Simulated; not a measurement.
# BaMnO3: the cost of one run

Method: DFT PBE, scalar-relativistic, plane waves, PAW.

**1. Starting point**

Symmetry: P6_3/mmc, No. 194, hexagonal system. Conventional cell: a = 5.699 Å, b = 5.699 Å, c = 4.815 Å, α = 90.00°, β = 90.00°, γ = 120.00°. Ba (site symmetry -6m2) has 12 O at 2.85 to 3.01 Å as nearest neighbours. Mn (site symmetry -3m) is surrounded by 6 O at 1.90 Å. O (site symmetry mm2) has 2 Mn at 1.90 Å as nearest neighbours.

Coordinates:

```cif
data_structure
_symmetry_space_group_name_H-M 'P 1'
_symmetry_Int_Tables_number 1
_cell_length_a 5.6991
_cell_length_b 5.6991
_cell_length_c 4.8148
_cell_angle_alpha 90.000
_cell_angle_beta 90.000
_cell_angle_gamma 120.000
_cell_volume 135.43
loop_
_atom_site_label
_atom_site_type_symbol
_atom_site_fract_x
_atom_site_fract_y
_atom_site_fract_z
_atom_site_occupancy
Ba1 Ba 0.33333 0.66667 0.75000 1
Ba2 Ba 0.66667 0.33333 0.25000 1
Mn1 Mn 0.00000 0.00000 0.00000 1
Mn2 Mn 0.00000 0.00000 0.50000 1
O1 O 0.14950 0.29900 0.25000 1
O2 O 0.85050 0.14950 0.75000 1
O3 O 0.70100 0.85050 0.25000 1
O4 O 0.85050 0.70100 0.75000 1
O5 O 0.14950 0.85050 0.25000 1
O6 O 0.29900 0.14950 0.75000 1
```

(A quick probe on a coarse mesh, which set the mesh and smearing, is not shown.)

**3. The relaxation**

input.yaml reads:

```yaml
crystal:
  lattice:
    - [5.6991020011, 0.0, 0.0]
    - [-2.8495510005, 4.9355671117, 0.0]
    - [0.0, 0.0, 4.8148]
  atoms:
    - { symbol: Ba, position: [0.3333333333, 0.6666666667, 0.75] }
    - { symbol: Ba, position: [0.6666666667, 0.3333333333, 0.25] }
    - { symbol: Mn, position: [0.0, 0.0, 0.0], spin: 2.61 }
    - { symbol: Mn, position: [0.0, 0.0, 0.5], spin: 2.61 }
    - { symbol: O, position: [0.1495, 0.299, 0.25] }
    - { symbol: O, position: [0.8505, 0.1495, 0.75] }
    - { symbol: O, position: [0.701, 0.8505, 0.25] }
    - { symbol: O, position: [0.8505, 0.701, 0.75] }
    - { symbol: O, position: [0.1495, 0.8505, 0.25] }
    - { symbol: O, position: [0.299, 0.1495, 0.75] }
basis:
  ecutwfc: 420
kpoints:
  mp_grid: { grid: [12, 12, 8] }
hamiltonian:
  xc: pbe
scf:
  occupations: { method: gaussian, width: 0.1 }
output:
  forces: true
  stress: true
  eigenvalues: true
  populations: true
magnetization:
  spin_polarized: true
relax:
  adjacent_minimum: "off"
  f_tol: 0.01
  max_steps: 80
  cell: { stress_tol: 0.05 }
```

Started as:

```
$ dft run input.yaml --threads 1 --pin off --max-ram 2560MiB --backend cpu --events-out ev --progress --plain --runs-dir out
```

**Question.** How long does this run take on 1 thread of Arm Neoverse V1, shared host, and how much memory does it need?

About 21 min, with a peak of 1.2 GiB.
